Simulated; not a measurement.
# SnTe2: how the settings move a single-point run, part 2 of 2

Question: which choices in the input matter for SnTe2? The cell is built on a prototype (fluorite) and needn't be the phase found in nature.

Reference level DFT, PBE, plane waves, PAW. The steps go on from the part before.

**5. Variant: ecutwfc 300**

Input file input.yaml:

```yaml
crystal:
  lattice:
    - [0.0, 3.7010376726, 3.7010376726]
    - [3.7010376726, 0.0, 3.7010376726]
    - [3.7010376726, 3.7010376726, 0.0]
  atoms:
    - { symbol: Sn, position: [0.0, 0.0, 0.0] }
    - { symbol: Te, position: [0.25, 0.25, 0.25] }
    - { symbol: Te, position: [0.75, 0.75, 0.75] }
kpoints:
  mp_grid: { grid: [4, 4, 4] }
hamiltonian:
  xc: pbe
scf:
  occupations: { method: fermi_dirac, width: 0.02 }
  n_extra_bands: 4
output:
  forces: true
  stress: true
  eigenvalues: true
basis:
  ecutwfc: 300
```

Started as:

```console
> dft run input.yaml --threads 4 --pin off --max-ram 3686MiB --backend cpu --events-out ev --progress --plain --runs-dir out
```

The program printed, shortened:

```text
Warning: basis.ecutwfc = 300 eV is below the records' recommended 420 eV, and the density's cutoff is lower with it unless basis.ecutrho_ratio is high enough to keep the records' density cutoff: compare with a run at a higher cutoff
Warning: RAYON_NUM_THREADS=4 ignored (pool sized by the plan → 4); use --threads N
scf.n_extra_bands = 4 over 23 filled bands (N_el = 46.0): the run solves 27 bands
[...]
Pseudopotentials: kind: paw
Pseudopotential: Sn, paw, valence charge 14, recommended cutoff 420 eV (normal), Sn.paw
Pseudopotential: Te, paw, valence charge 16, recommended cutoff 420 eV (normal), Te.paw
Functional definition: PBE
[...]
Crystal: 3 atoms, lattice volume = 101.391 Å³
Basis set: ecut = 300 eV, 1243 PW (Γ), exchange–correlation on 60×60×60 points (8 copies of the dense FFT grid, shifted against one another)
Bands: 27, of which v1, the nominal top of the filled ones, is band 23 counted from 1 (22 counted from 0)
Symmetry: 48 space group operations
Space group: Fm-3m (ITA 225), of the structure as read, at distance tolerance 4.7e-5 Å
k-points: 8 of 64
[...]
SCF iter   1: F=—  HF=-19983.551869 eV  |F-HF|=—  |Δ(HF+E_count)|=         —  Δρ=2.75e-3  dr2=3.15e-3  ethr=1.77e-3  ⟨swp⟩=6.8  Hψ=944  notcnv=0
[...]
SCF iter   6: F=-19983.549459 eV  HF=-19983.549459 eV  |F-HF|=8.07e-9  |Δ(HF+E_count)|=   6.24e-8  Δρ=3.49e-6  dr2=1.28e-8  ethr=2.17e-10  ⟨swp⟩=5.4  Hψ=871  notcnv=0
[...]
SCF converged after 6 iterations
Free energy (F): -19983.549459 eV
[...]
E sigma→0 (E₀):  -19983.545481 eV
Entropy (-TS):   -0.007955 eV (-2.652 meV/atom)
Fermi energy:    8.133276 eV
[...]
--- Forces (eV/Å), atoms counted from 1 ---
  atom   1  Sn    -0.00000000     0.00000000    -0.00000000
  atom   2  Te     0.00000000     0.00000000     0.00000000
  atom   3  Te     0.00000000    -0.00000000     0.00000000
[...]
--- Stress (GPa, compression-positive) ---
        0.968834      -0.000000      -0.000000
        0.000000       0.968834      -0.000000
        0.000000      -0.000000       0.968834
  P = ⅓ Tr σ = 0.9688 GPa (9.688 kbar)
--- Band table (eV; the first three rows and the last of 8) ---
[... band rows left out ...]
[...]
```

Run time: 0.87 s. Hardware: 4 threads of Arm Neoverse N1, shared host; peak memory 0.33 GiB.

Changing the cutoff moves the energy by +51.1 meV/atom. The lower cutoff gives the higher energy: the smaller basis describes the state less well. The log warns that the cutoff is under what these potentials recommend, so the shift is basis error.

**6. Changed: preconditioner kerker**

Input file input.yaml:

```yaml
crystal:
  lattice:
    - [0.0, 3.7010376726, 3.7010376726]
    - [3.7010376726, 0.0, 3.7010376726]
    - [3.7010376726, 3.7010376726, 0.0]
  atoms:
    - { symbol: Sn, position: [0.0, 0.0, 0.0] }
    - { symbol: Te, position: [0.25, 0.25, 0.25] }
    - { symbol: Te, position: [0.75, 0.75, 0.75] }
kpoints:
  mp_grid: { grid: [4, 4, 4] }
hamiltonian:
  xc: pbe
scf:
  occupations: { method: fermi_dirac, width: 0.02 }
  n_extra_bands: 4
  mixing: { preconditioner: kerker }
output:
  forces: true
  stress: true
  eigenvalues: true
```

Started as:

```console
> dft run input.yaml --threads 4 --pin off --max-ram 3686MiB --backend cpu --events-out ev --progress --plain --runs-dir out
```

The program printed, shortened:

```text
Warning: RAYON_NUM_THREADS=4 ignored (pool sized by the plan → 4); use --threads N
scf.n_extra_bands = 4 over 23 filled bands (N_el = 46.0): the run solves 27 bands
[...]
Pseudopotentials: kind: paw
Pseudopotential: Sn, paw, valence charge 14, recommended cutoff 420 eV (normal), Sn.paw
Pseudopotential: Te, paw, valence charge 16, recommended cutoff 420 eV (normal), Te.paw
Functional definition: PBE
[...]
Crystal: 3 atoms, lattice volume = 101.391 Å³
Basis set: ecut = 420 eV, 1989 PW (Γ), exchange–correlation on 72×72×72 points (8 copies of the dense FFT grid, shifted against one another)
Bands: 27, of which v1, the nominal top of the filled ones, is band 23 counted from 1 (22 counted from 0)
Symmetry: 48 space group operations
Space group: Fm-3m (ITA 225), of the structure as read, at distance tolerance 4.7e-5 Å
k-points: 8 of 64
[...]
SCF iter   1: F=—  HF=-19983.704414 eV  |F-HF|=—  |Δ(HF+E_count)|=         —  Δρ=1.98e-3  dr2=2.17e-3  ethr=1.77e-3  ⟨swp⟩=7.1  Hψ=977  notcnv=0
[...]
SCF iter   7: F=-19983.702883 eV  HF=-19983.702883 eV  |F-HF|=4.27e-9  |Δ(HF+E_count)|=   1.46e-6  Δρ=6.42e-6  dr2=6.48e-8  ethr=2.17e-10  ⟨swp⟩=4.4  Hψ=885  notcnv=0
[...]
SCF converged after 7 iterations
Free energy (F): -19983.702883 eV
[...]
E sigma→0 (E₀):  -19983.698900 eV
Entropy (-TS):   -0.007967 eV (-2.656 meV/atom)
Fermi energy:    8.132146 eV
[...]
--- Forces (eV/Å), atoms counted from 1 ---
  atom   1  Sn    -0.00000000     0.00000000    -0.00000000
  atom   2  Te     0.00000000     0.00000000    -0.00000000
  atom   3  Te    -0.00000000     0.00000000    -0.00000000
[...]
--- Stress (GPa, compression-positive) ---
        0.974322       0.000000       0.000000
       -0.000000       0.974322      -0.000000
       -0.000000       0.000000       0.974322
  P = ⅓ Tr σ = 0.9743 GPa (9.743 kbar)
--- Band table (eV; the first three rows and the last of 8) ---
[... band rows left out ...]
[...]
```

Wall time 1.2 s (4 threads of Arm Neoverse N1, shared host); peak memory 0.37 GiB.

With the changed mixing the energy agrees within 0.5 meV/atom.

**7. Variant: occupations.width 0.2**

Input file input.yaml:

```yaml
crystal:
  lattice:
    - [0.0, 3.7010376726, 3.7010376726]
    - [3.7010376726, 0.0, 3.7010376726]
    - [3.7010376726, 3.7010376726, 0.0]
  atoms:
    - { symbol: Sn, position: [0.0, 0.0, 0.0] }
    - { symbol: Te, position: [0.25, 0.25, 0.25] }
    - { symbol: Te, position: [0.75, 0.75, 0.75] }
kpoints:
  mp_grid: { grid: [4, 4, 4] }
hamiltonian:
  xc: pbe
scf:
  occupations: { method: fermi_dirac, width: 0.2 }
  n_extra_bands: 4
output:
  forces: true
  stress: true
  eigenvalues: true
```

Started as:

```console
> dft run input.yaml --threads 4 --pin off --max-ram 3686MiB --backend cpu --events-out ev --progress --plain --runs-dir out
```

The program printed, shortened:

```text
Warning: RAYON_NUM_THREADS=4 ignored (pool sized by the plan → 4); use --threads N
scf.n_extra_bands = 4 over 23 filled bands (N_el = 46.0): the run solves 27 bands
[...]
Pseudopotentials: kind: paw
Pseudopotential: Sn, paw, valence charge 14, recommended cutoff 420 eV (normal), Sn.paw
Pseudopotential: Te, paw, valence charge 16, recommended cutoff 420 eV (normal), Te.paw
Functional definition: PBE
[...]
Crystal: 3 atoms, lattice volume = 101.391 Å³
Basis set: ecut = 420 eV, 1989 PW (Γ), exchange–correlation on 72×72×72 points (8 copies of the dense FFT grid, shifted against one another)
Bands: 27, of which v1, the nominal top of the filled ones, is band 23 counted from 1 (22 counted from 0)
Symmetry: 48 space group operations
Space group: Fm-3m (ITA 225), of the structure as read, at distance tolerance 4.7e-5 Å
k-points: 8 of 64
[...]
SCF iter   1: F=—  HF=-19983.918495 eV  |F-HF|=—  |Δ(HF+E_count)|=         —  Δρ=1.62e-3  dr2=5.43e-3  ethr=1.77e-3  ⟨swp⟩=6.2  Hψ=924  notcnv=0
[...]
SCF iter   6: F=-19983.915881 eV  HF=-19983.915881 eV  |F-HF|=4.96e-9  |Δ(HF+E_count)|=   2.84e-7  Δρ=4.51e-6  dr2=3.48e-8  ethr=2.17e-10  ⟨swp⟩=6.9  Hψ=949  notcnv=0
[...]
SCF converged after 6 iterations
Free energy (F): -19983.915881 eV
[...]
E sigma→0 (E₀):  -19983.724179 eV
Entropy (-TS):   -0.383403 eV (-127.801 meV/atom)
Fermi energy:    8.164759 eV
[...]
--- Forces (eV/Å), atoms counted from 1 ---
  atom   1  Sn     0.00000000    -0.00000000    -0.00000000
  atom   2  Te     0.00000000    -0.00000000     0.00000000
  atom   3  Te     0.00000000     0.00000000     0.00000000
[...]
--- Stress (GPa, compression-positive) ---
        1.144618       0.000000       0.000000
        0.000000       1.144618       0.000000
        0.000000      -0.000000       1.144618
  P = ⅓ Tr σ = 1.1446 GPa (11.446 kbar)
--- Band table (eV; the first three rows and the last of 8) ---
[... band rows left out ...]
[...]
```

Wall time 1.1 s (4 threads of Arm Neoverse N1, shared host); peak memory 0.37 GiB.

Changing the smearing moves the energy by -8.4 meV/atom (σ→0 values).

**8. Variant: ecutwfc 350**

Input file input.yaml:

```yaml
crystal:
  lattice:
    - [0.0, 3.7010376726, 3.7010376726]
    - [3.7010376726, 0.0, 3.7010376726]
    - [3.7010376726, 3.7010376726, 0.0]
  atoms:
    - { symbol: Sn, position: [0.0, 0.0, 0.0] }
    - { symbol: Te, position: [0.25, 0.25, 0.25] }
    - { symbol: Te, position: [0.75, 0.75, 0.75] }
kpoints:
  mp_grid: { grid: [4, 4, 4] }
hamiltonian:
  xc: pbe
scf:
  occupations: { method: fermi_dirac, width: 0.02 }
  n_extra_bands: 4
output:
  forces: true
  stress: true
  eigenvalues: true
basis:
  ecutwfc: 350
```

Started as:

```console
> dft run input.yaml --threads 4 --pin off --max-ram 3686MiB --backend cpu --events-out ev --progress --plain --runs-dir out
```

The program printed, shortened:

```text
Warning: basis.ecutwfc = 350 eV is below the records' recommended 420 eV, and the density's cutoff is lower with it unless basis.ecutrho_ratio is high enough to keep the records' density cutoff: compare with a run at a higher cutoff
Warning: RAYON_NUM_THREADS=4 ignored (pool sized by the plan → 4); use --threads N
scf.n_extra_bands = 4 over 23 filled bands (N_el = 46.0): the run solves 27 bands
[...]
Pseudopotentials: kind: paw
Pseudopotential: Sn, paw, valence charge 14, recommended cutoff 420 eV (normal), Sn.paw
Pseudopotential: Te, paw, valence charge 16, recommended cutoff 420 eV (normal), Te.paw
Functional definition: PBE
[...]
Crystal: 3 atoms, lattice volume = 101.391 Å³
Basis set: ecut = 350 eV, 1459 PW (Γ), exchange–correlation on 64×64×64 points (8 copies of the dense FFT grid, shifted against one another)
Bands: 27, of which v1, the nominal top of the filled ones, is band 23 counted from 1 (22 counted from 0)
Symmetry: 48 space group operations
Space group: Fm-3m (ITA 225), of the structure as read, at distance tolerance 4.7e-5 Å
k-points: 8 of 64
[...]
SCF iter   1: F=—  HF=-19983.697261 eV  |F-HF|=—  |Δ(HF+E_count)|=         —  Δρ=1.96e-3  dr2=2.14e-3  ethr=1.77e-3  ⟨swp⟩=6.9  Hψ=960  notcnv=0
[...]
SCF iter   6: F=-19983.695580 eV  HF=-19983.695580 eV  |F-HF|=1.42e-8  |Δ(HF+E_count)|=   3.80e-7  Δρ=6.51e-6  dr2=3.52e-8  ethr=2.17e-10  ⟨swp⟩=3.9  Hψ=915  notcnv=0
[...]
SCF converged after 6 iterations
Free energy (F): -19983.695580 eV
[...]
E sigma→0 (E₀):  -19983.691599 eV
Entropy (-TS):   -0.007962 eV (-2.654 meV/atom)
Fermi energy:    8.133074 eV
[...]
--- Forces (eV/Å), atoms counted from 1 ---
  atom   1  Sn     0.00000000    -0.00000000    -0.00000000
  atom   2  Te    -0.00000000     0.00000000     0.00000000
  atom   3  Te     0.00000000     0.00000000     0.00000000
[...]
--- Stress (GPa, compression-positive) ---
        0.979497      -0.000000       0.000000
       -0.000000       0.979497      -0.000000
       -0.000000      -0.000000       0.979497
  P = ⅓ Tr σ = 0.9795 GPa (9.795 kbar)
--- Band table (eV; the first three rows and the last of 8) ---
[... band rows left out ...]
[...]
```

Run time: 0.96 s. Hardware: 4 threads of Arm Neoverse N1, shared host; peak memory 0.34 GiB.

Changing the cutoff moves the energy by +2.4 meV/atom. The lower cutoff gives the higher energy: the smaller basis describes the state less well. The log warns that the cutoff is under what these potentials recommend, so the shift is basis error.

**9. Side by side**

The summary covers parts 1 to 2.

| run | ending | energy change | pressure (GPa) | gap (eV) | force (eV/Å) | cycles | time |
| --- | --- | --- | --- | --- | --- | --- | --- |
| reference | converged | 0 | 1.0 | 0.00 | 0.00 | 6 | 1.5 s |
| 1: xc lda | converged | not comparable | -2.3 | 0.00 | 0.00 | 6 | 1.2 s |
| 2: mp_grid.shift [0.5, 0.5, 0.5] | converged | -13.1 meV/atom | 0.7 | 0.00 | 0.06 | 7 | 1.4 s |
| 3: ecutwfc 300 | converged | +51.1 meV/atom | 1.0 | 0.00 | 0.00 | 6 | 0.87 s |
| 4: preconditioner kerker | converged | 0.0 meV/atom | 1.0 | 0.00 | 0.00 | 7 | 1.2 s |
| 5: occupations.width 0.2 | converged | -8.4 meV/atom (σ→0) | 1.1 | 0.00 | 0.00 | 6 | 1.1 s |
| 6: ecutwfc 350 | converged | +2.4 meV/atom | 1.0 | 0.00 | 0.00 | 6 | 0.96 s |

Times don't compare one to one where runs were asked for different outputs or read a saved state (see the inputs); cycles may leave out searches for a lower state.

Residual by cycle in the longest SCF loop of each run; runs are numbered as in the table. The quantity is the density residual dr2, in eV.

| cycle | reference | run 1 | run 2 | run 3 | run 4 | run 5 | run 6 |
| --- | --- | --- | --- | --- | --- | --- | --- |
| 1 | 0.00217 | 0.0148 | 0.00339 | 0.00315 | 0.00217 | 0.00543 | 0.00214 |
| 2 | 5.9e-4 | 0.00126 | 3.6e-4 | 5.2e-4 | 9.8e-4 | 3.4e-4 | 5.6e-4 |
| 3 | 1.0e-4 | 1.7e-4 | 7.0e-5 | 4.4e-5 | 1.0e-4 | 1.2e-4 | 1.0e-4 |
| 4 | 8.3e-6 | 6.1e-6 | 1.1e-5 | 2.9e-6 | 2.3e-5 | 8.7e-6 | 1.0e-5 |
| 5 | 9.5e-7 | 1.7e-6 | 2.2e-6 | 4.3e-7 | 2.3e-6 | 6.7e-7 | 1.1e-6 |
| 6 | 2.3e-8 | 5.4e-8 | 1.4e-7 | 1.3e-8 | 7.1e-7 | 3.5e-8 | 3.5e-8 |
| 7 | - | - | 1.5e-8 | - | 6.5e-8 | - | - |

**Reading.** Runs 3 and 6 ran under the cutoff that the potentials recommend, as the log warns, so basis error is mixed into their values.
